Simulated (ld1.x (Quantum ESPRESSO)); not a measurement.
# A PAW potential for oxygen, from input to tests

Do these settings give a usable potential? It is generated, then checked for transferability, scattering, ghosts and hardness.

The numbers are computed with ld1.x (Quantum ESPRESSO) 7.5 (LDA (PW92), scalar-relativistic, spin-unpolarised reference atom).

## Step 1: The design

The settings as typed:

| Quantity | Value |
| --- | --- |
| element | oxygen (O, Z = 8) |
| type | PAW |
| frozen core | [He] |
| valence charge | 6 |
| reference configuration | 2s2 2p3 (charge +1) |
| partial waves | 2s (bound): rcut 0.58, rcutus 0.84 bohr; 2s channel at 2.3 Ry: rcut 0.58, rcutus 0.84 bohr; 2p (bound): rcut 2.08, rcutus 2.74 bohr; 2p channel at 2.2 Ry: rcut 2.08, rcutus 2.74 bohr |
| local potential | all-electron potential smoothed inside 0.72 bohr (lloc = -1) |
| core correction | Bessel-smoothed model core inside 0.55 bohr |
| augmentation charge | BESSEL, radius 0.46 bohr |

## Step 2: Generation

The input, O.in:

```
 &input
   title='O', zed=8., rel=1, dft='PW', iswitch=3,
   config='[He] 2s2 2p3',
   nld=2, rlderiv=3.00, eminld=-5.0, emaxld=5.0, deld=0.02
 /
 &inputp
   pseudotype=3, lpaw=.true., tm=.true., lloc=-1, rcloc=0.72,
   nlcc=.true., new_core_ps=.true., rcore=0.55,
   which_augfun='BESSEL', rmatch_augfun=0.46,
   file_pseudopw='O.UPF', file_wfcaegen='ae.wfc', file_wfcncgen='nc.wfc', file_beta='beta', file_chi='chi', file_wfcusgen='us.wfc'
 /
4
2S  1  0   2.00   0.00  0.58  0.84  0.0
2S  1  0   0.00   2.30  0.58  0.84  0.0
2P  2  1   3.00   0.00  2.08  2.74  0.0
2P  2  1   0.00   2.20  2.08  2.74  0.0
 &test
   configts(1)='2s2 2p3'
 /
```

Command:

```sh
$ ld1.x < O.in > O.out
```

What the program wrote to O.out (without the banner and most projector matrices):

```text
     Program LD1 v.7.5
     --------------------------- All-electron run ----------------------------

     O
     scalar relativistic calculation

     atomic number is  8.00
     dft =PW   lsd =0 sic =0 latt =0  beta=0.20 tr2=1.0E-14
     Exchange-correlation= PW
                           (   1   4   0   0   0   0   0)
     mesh =1095 r(mesh) =  99.04343 a.u. xmin = -7.00 dx = 0.01250
     1 Ry =  13.60569312 eV, c = 137.03599908

     n l     nl                  e(Ry)          e(Ha)          e(eV)
     1 0     1S 1( 2.00)       -38.9336       -19.4668      -529.7184
     2 0     2S 1( 2.00)        -2.8959        -1.4479       -39.4001
     2 1     2P 1( 3.00)        -1.8073        -0.9037       -24.5901

     final scf error:  1.8E-15 reached in  17 iterations

     Etot =    -147.833561 Ry,     -73.916780 Ha,   -2011.378058 eV

     Ekin =     147.391973 Ry,      73.695986 Ha,    2005.369953 eV
     Encl =    -343.996626 Ry,    -171.998313 Ha,   -4680.312535 eV
     Eh   =      63.419483 Ry,      31.709742 Ha,     862.866026 eV
     Exc  =     -14.648390 Ry,      -7.324195 Ha,    -199.301502 eV

     normalization and overlap integrals

     s(1S/1S) =  1.000000  <r> =   0.2006  <r2> =    0.0544  r(max) =   0.1298
     s(2S/2S) =  1.000000  <r> =   1.0907  <r2> =    1.4301  r(max) =   0.8569
     s(2P/2P) =  1.000000  <r> =   1.1085  <r2> =    1.5701  r(max) =   0.7753

     ------------------------ End of All-electron run ------------------------

     --------------------- Generating PAW atomic setup --------------------

      Generating local potential from pseudized AE potential:
      Matching radius rcloc =   0.7200

      Local pseudo, rcloc= 0.719 Estimated cut-off energy=    45.34 Ry

      Computing core charge for nlcc:

       r > 0.55 : true rho core
      Core charge pseudized with two Bessel functions
      Integrated core pseudo-charge :   0.51
      Wfc-us  2S rcutus= 0.836  Estimated cut-off energy=    63.22 Ry
      Wfc-us  2S rcutus= 0.836  Estimated cut-off energy=    73.61 Ry
      Wfc-us  2P rcutus= 2.706  Estimated cut-off energy=    11.74 Ry
      Wfc-us  2P rcutus= 2.706  Estimated cut-off energy=    14.95 Ry

     Required augmentation: BESSEL   radius:    0.460000
     Suggested rho cutoff for augmentation: 252.62 Ry

     Estimated PAW energy =  -38.947990 Ryd

     The PAW screened D coefficients
     2.58225     2.59330     0.00000     0.00000
     2.59330     2.61237     0.00000     0.00000
     0.00000     0.00000    -1.57088    -0.10381
     0.00000     0.00000    -0.10381     0.48957

     The PAW descreened D coefficients (US)
     2.19523     1.87030     0.00000     0.00000
     1.87030     1.77932     0.00000     0.00000
     0.00000     0.00000    23.28652     7.44583
     0.00000     0.00000     7.44583    -0.36641

     ------------------- End of pseudopotential generation -------------------

     [... the all-electron block is printed once more ...]


     Computing logarithmic derivative in   3.00966
     Computing logarithmic derivative in   3.00966
     Computing the partial wave expansion
     R is outside the sphere for l=    0 j= 0.00
     R is outside the sphere for l=    0 j= 0.00
     R is outside the sphere for l=    1 j= 0.00
     R is outside the sphere for l=    1 j= 0.00

     ---------------------- Testing the pseudopotential ----------------------

     O
     scalar relativistic calculation

     atomic number is  8.00   valence charge is  6.00
     dft = SLA  PW   NOGX NOGC   lsd =0 sic =0 latt =0  beta=0.20 tr2=1.0E-14
     mesh =1095 r(mesh) =  99.04343 xmin = -7.00 dx = 0.01250

     n l     nl             e AE (Ry)        e PS (Ry)    De AE-PS (Ry)
     1 0     2S   1( 2.00)       -2.89585       -2.89589        0.00004
     2 1     2P   1( 3.00)       -1.80734       -1.80734       -0.00000

     eps = 1.2E-15  iter =  4

     Etot =    -147.833561 Ry,     -73.916780 Ha,   -2011.378058 eV
     Etotps =   -38.948068 Ry,     -19.474034 Ha,    -529.915454 eV

     Ekin =      32.062741 Ry,      16.031371 Ha,     436.235818 eV
     Encl =     -77.164867 Ry,     -38.582434 Ha,   -1049.881505 eV
     Ehrt =      20.802447 Ry,      10.401224 Ha,     283.031712 eV
     Ecxc =     -14.648389 Ry,      -7.324194 Ha,    -199.301480 eV
     (Ecc =      -0.868587 Ry,      -0.434293 Ha,     -11.817725 eV)

     ---------------------- End of pseudopotential test ----------------------
```

Wall time 0.81 s (1 thread of Neoverse-V1, shared host). This counts the later configuration tests of the new file too.

All-electron and pseudo partial waves u(r) = r·R(r), from the program's wave files:

| r (bohr) | 2p AE | 2p PS | 2s AE | 2s PS |
| --- | --- | --- | --- | --- |
| 0.137 | 0.1878 | 0.0091 | -0.4120 | 0.2303 |
| 0.274 | 0.4729 | 0.0356 | -0.0095 | 0.4517 |
| 0.411 | 0.6959 | 0.0772 | 0.4387 | 0.6527 |
| 0.548 | 0.8325 | 0.1303 | 0.7539 | 0.8188 |
| 0.685 | 0.8950 | 0.1905 | 0.9255 | 0.9341 |
| 0.822 | 0.9030 | 0.2527 | 0.9859 | 0.9859 |
| 0.959 | 0.8749 | 0.3120 | 0.9719 | 0.9719 |
| 1.096 | 0.8246 | 0.3639 | 0.9132 | 0.9132 |
| 1.233 | 0.7623 | 0.4046 | 0.8310 | 0.8310 |
| 1.370 | 0.6946 | 0.4317 | 0.7392 | 0.7392 |
| 1.507 | 0.6260 | 0.4441 | 0.6465 | 0.6465 |
| 1.644 | 0.5594 | 0.4419 | 0.5583 | 0.5583 |
| 1.781 | 0.4963 | 0.4267 | 0.4773 | 0.4773 |
| 1.918 | 0.4378 | 0.4008 | 0.4047 | 0.4047 |
| 2.055 | 0.3843 | 0.3673 | 0.3408 | 0.3408 |
| 2.192 | 0.3359 | 0.3297 | 0.2854 | 0.2854 |
| 2.329 | 0.2925 | 0.2910 | 0.2378 | 0.2378 |
| 2.466 | 0.2540 | 0.2538 | 0.1974 | 0.1974 |
| 2.603 | 0.2198 | 0.2198 | 0.1633 | 0.1633 |
| 2.740 | 0.1898 | 0.1898 | 0.1346 | 0.1346 |
| 2.877 | 0.1635 | 0.1635 | 0.1107 | 0.1107 |
| 3.014 | 0.1406 | 0.1406 | 0.0908 | 0.0908 |
| 3.151 | 0.1207 | 0.1207 | 0.0743 | 0.0743 |
| 3.288 | 0.1034 | 0.1034 | 0.0607 | 0.0607 |
| 3.425 | 0.0885 | 0.0885 | 0.0495 | 0.0495 |
| 3.562 | 0.0756 | 0.0756 | 0.0403 | 0.0403 |

## Step 3: Testing the new file in other configurations

The input, O.test.in:

```
 &input
   title='O', zed=8., rel=1, dft='PW', iswitch=2,
   config='[He] 2s2 2p3'
 /
 &test
   file_pseudo='O.UPF', nconf=10,
   configts(1)='2s2 2p3',
   configts(2)='2s2 2p4',
   configts(3)='2s2 2p2',
   configts(4)='2s2 2p1',
   configts(5)='2s2 2p3.5',
   configts(6)='2s1 2p5',
   configts(7)='2s0 2p6',
   configts(8)='2s2 2p4.3',
   configts(9)='2s2 2p3', lsdts(9)=1,
   configts(10)='2s2 2p4', lsdts(10)=1
 /
```

Command:

```sh
$ ld1.x < O.test.in > O.test.out
```

O.test.out, the pseudopotential blocks, each with the warnings that came before it (excerpt; [...] marks lines left out):

```text
     ---------------------- Testing the pseudopotential ----------------------

     O
     scalar relativistic calculation

     atomic number is  8.00   valence charge is  6.00
     dft =SLA  PW   NOGX NOGC   lsd =0 sic =0 latt =0  beta=0.20 tr2=1.0E-14
     mesh =1095 r(mesh) =  99.04343 xmin = -7.00 dx = 0.01250

     n l     nl             e AE (Ry)        e PS (Ry)    De AE-PS (Ry)
     1 0     2S   1( 2.00)       -2.89585       -2.89589        0.00004
     2 1     2P   1( 3.00)       -1.80734       -1.80734       -0.00000

     eps = 1.2E-15  iter =  4

     Etot =    -147.833561 Ry,     -73.916780 Ha,   -2011.378058 eV
     Etotps =   -38.948068 Ry,     -19.474034 Ha,    -529.915454 eV

     Ekin =      32.062741 Ry,      16.031371 Ha,     436.235818 eV
     Encl =     -77.164867 Ry,     -38.582434 Ha,   -1049.881505 eV
     Ehrt =      20.802447 Ry,      10.401224 Ha,     283.031712 eV
     Ecxc =     -14.648389 Ry,      -7.324194 Ha,    -199.301480 eV
     (Ecc =      -0.868587 Ry,      -0.434293 Ha,     -11.817725 eV)

     ---------------------- End of pseudopotential test ----------------------

     Warning: n=2, l=1 expected 0 nodes, found 1
     ---------------------- Testing the pseudopotential ----------------------

     O
     [...]
     n l     nl             e AE (Ry)        e PS (Ry)    De AE-PS (Ry)
     1 0     2S   1( 2.00)       -1.74585       -1.71853       -0.02732  !
     2 1     2P   1( 4.00)       -0.67601       -0.69412        0.01812  !

     eps = 7.1E-15  iter = 18

     Etot =    -149.052510 Ry,     -74.526255 Ha,   -2027.962713 eV
     Etotps =   -40.178989 Ry,     -20.089494 Ha,    -546.662992 eV
     dEtot_ae =      -1.218950 Ry
     dEtot_ps =      -1.230921 Ry,   Delta E=       0.011972 Ry

     [...]
     ---------------------- End of pseudopotential test ----------------------

     ---------------------- Testing the pseudopotential ----------------------

     O
     [...]
     n l     nl             e AE (Ry)        e PS (Ry)    De AE-PS (Ry)
     1 0     2S   1( 2.00)       -4.26460       -4.29871        0.03411  !
     2 1     2P   1( 2.00)       -3.18663       -3.13377       -0.05286  !

     eps = 7.4E-15  iter = 22

     Etot =    -145.355710 Ry,     -72.677855 Ha,   -1977.665183 eV
     Etotps =   -36.493508 Ry,     -18.246754 Ha,    -496.519474 eV
     dEtot_ae =       2.477851 Ry
     dEtot_ps =       2.454559 Ry,   Delta E=       0.023291 Ry

     [...]
     ---------------------- End of pseudopotential test ----------------------
```

7 tests gave no usable energy difference (2s2 2p1; 2s2 2p3.5; 2s1 2p5; 2s0 2p6; others); the test run stopped with "negative rho".

Excitation and ionisation energies from 2s2 2p3, with the error of the potential. A star marks tests that logged a warning.

```csv
valence configuration,charge,ΔE all-electron (eV),error AE − PS (meV)
2s2 2p4 *,0,-16.585,+163
2s2 2p2,+2,33.713,+317
```

## Step 4: Scattering by logarithmic derivatives

Taken from the files of the generation run. The phase is arctan(r·u′/u) with u = r·R, unwrapped, with energies in Ry. A pole is an energy at which the radial function vanishes at the test radius. The pseudo phase is shifted by a multiple of π to meet the all-electron one at the reference energy. Levels narrower than the energy grid can be missing from the poles. The last column is the largest difference on the grid between −1 and +1 Ry.

| channel | radius (bohr) | reference (Ry) | poles AE | poles PS | window around the reference with phases within 0.05 rad (Ry) | largest difference near zero (rad) |
| --- | --- | --- | --- | --- | --- | --- |
| s | 3.01 | -2.90 | -2.87, 1.47 | -2.87, 1.47 | the whole range | 0.000 |
| p | 3.01 | -1.81 | -1.76, 1.81 | -1.76, 1.81 | the whole range | 0.006 |

Phases (rad) along the scan:

| E (Ry) | p AE | p PS | s AE | s PS |
| --- | --- | --- | --- | --- |
| -5.00 | 1.411 | 1.411 | 1.405 | 1.405 |
| -4.48 | 1.400 | 1.400 | 1.392 | 1.392 |
| -3.96 | 1.386 | 1.386 | 1.375 | 1.375 |
| -3.44 | 1.368 | 1.368 | 1.347 | 1.347 |
| -2.92 | 1.343 | 1.343 | -0.144 | -0.148 |
| -2.40 | 1.297 | 1.297 | -1.806 | -1.806 |
| -1.88 | 0.689 | 0.688 | -1.868 | -1.868 |
| -1.36 | -1.844 | -1.844 | -1.963 | -1.963 |
| -0.84 | -1.979 | -1.980 | -2.186 | -2.186 |
| -0.32 | -2.287 | -2.289 | -3.056 | -3.056 |
| 0.20 | -3.490 | -3.495 | -4.243 | -4.243 |
| 0.72 | -4.372 | -4.373 | -4.553 | -4.553 |
| 1.24 | -4.599 | -4.599 | -4.676 | -4.676 |
| 1.76 | -4.704 | -4.704 | -4.751 | -4.751 |
| 2.28 | -4.779 | -4.779 | -4.816 | -4.816 |
| 2.80 | -4.854 | -4.854 | -4.894 | -4.894 |
| 3.32 | -4.966 | -4.965 | -5.025 | -5.025 |
| 3.84 | -5.245 | -5.240 | -5.398 | -5.398 |
| 4.36 | -6.542 | -6.502 | -6.820 | -6.820 |
| 4.88 | -7.460 | -7.446 | -7.489 | -7.489 |

## Step 5: Plane-wave convergence, by spherical Bessel functions

A separate test, outside the generator: the pseudo-atom's Hamiltonian at the reference potential is diagonalised in spherical Bessel functions j_l(qr) that vanish at 20 bohr, with q² up to the cutoff.

All-electron valence levels (Ry): 2s -2.8958, 2p -1.8073. The lowest levels of each channel (Ry) by cutoff; the last column sums, over occupied levels, occupation times the distance from the level at 400 Ry. A positive value at high cutoff is not a bound level.

| cutoff (Ry) | s #1 | p #1 | d #1 | f #1 | Σ f·Δε (mRy) |
| --- | --- | --- | --- | --- | --- |
| 8 | -2.8145 | -1.7979 | -0.1277 | -0.0413 | 191.2 |
| 15 | -2.8844 | -1.8072 | -0.1280 | -0.0413 | 23.4 |
| 25 | -2.8867 | -1.8073 | -0.1281 | -0.0413 | 18.4 |
| 35 | -2.8914 | -1.8073 | -0.1281 | -0.0413 | 9.0 |
| 50 | -2.8952 | -1.8073 | -0.1282 | -0.0413 | 1.3 |
| 55 | -2.8955 | -1.8073 | -0.1282 | -0.0413 | 0.8 |
| 70 | -2.8956 | -1.8073 | -0.1282 | -0.0413 | 0.6 |
| 400 | -2.8959 | -1.8073 | -0.1282 | -0.0413 | 0.0 |

The sum stays within 10 mRy from 35 Ry and within 1 mRy from 55 Ry. The sum leaves out empty levels, which can need more. Ghost test: no level below the all-electron spectrum of its channel (s, p, d, f tested).

## Step 6: What came out

| quantity | value |
| --- | --- |
| cutoffs for 10 and 1 mRy, occupied levels | 35 Ry and 55 Ry |
| bound ghosts | none found |
| largest test error (AE − PS) | +317 meV, for 2s2 2p2 (7 tests unsolved) |
| largest phase difference near zero energy, channels read | 0.006 rad |
| lowest eigenvalue of the overlap (Bessel basis) | 0.515 (s) |

By total energies transferability is poor: the largest error is 317 meV on 33.7 eV, for 2s2 2p2. The test run broke off, so later configurations gave nothing; the verdict rests on few tests. The potential is soft on the atom at that tolerance: the looser tolerance needs 35 Ry. The slowest occupied level is 2s: taken alone it needs 50 Ry to come within 1 mRy, against 10 Ry for 2p. It is free of bound ghosts as far as tested. Near zero energy the phases of the channels with partial waves agree within 0.006 rad. All of this concerns the isolated atom, not yet a solid.
